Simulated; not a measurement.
GdO:

```
Gd O
1.0
     3.11330    0.00000    0.00000
    -1.55665    2.69620    0.00000
     0.00000    0.00000    3.03843
Gd O
1 1
Direct
  0.00000 0.00000 0.00000
  0.66667 0.33333 0.50000
```

The cell comes from a database or a generator and needn't be the stable form of this composition.

Program: an electronic-structure code. Alike in all runs: task single point; potentials or basis built-in PAW; spin collinear, ferromagnetic start; cell as given; k mesh 5 × 5 × 5; smearing fermi-dirac 0.05 eV; the mesh is coarse, so values aren't converged.

Task: Order these runs on this cell by their pressure, lowest first.
A. level PBEsol0; cutoff (eV) 420
B. level B3LYP; cutoff (eV) 420
C. level r2SCAN0; cutoff (eV) 500

Result: A (27.4 GPa), C (32.9 GPa), B (37.5 GPa).

Caveats: all runs use coarse meshes; the magnetic or orbital state may not be the lowest; a cell with one magnetic atom can't hold antiferromagnetic order, which such compounds often take; the PAW data sets come from PBE, with cores solved anew for the run's functional, which leaves a small shift of forces and pressure; the thresholds are loose for stress; the pressure on the cell as given is tens of GPa (some runs); so large a pressure means that the cell lies far from this level's equilibrium, or that cutoff or potentials fall short (some runs).

Wall-clock times with 2 atoms in the input: PBEsol0 single point, 33 s on one NVIDIA H100 GPU, with 2 threads of AMD EPYC 7R13 (Zen 3); B3LYP single point, 56 s on 2 threads of Arm Neoverse V1; r2SCAN0 single point, 61 s on 2 threads of Intel Xeon Platinum 8259CL (Skylake/Cascade Lake). The times give a sense of scale, and aren't a controlled comparison. The hosts were shared with other jobs. The program was a development build.
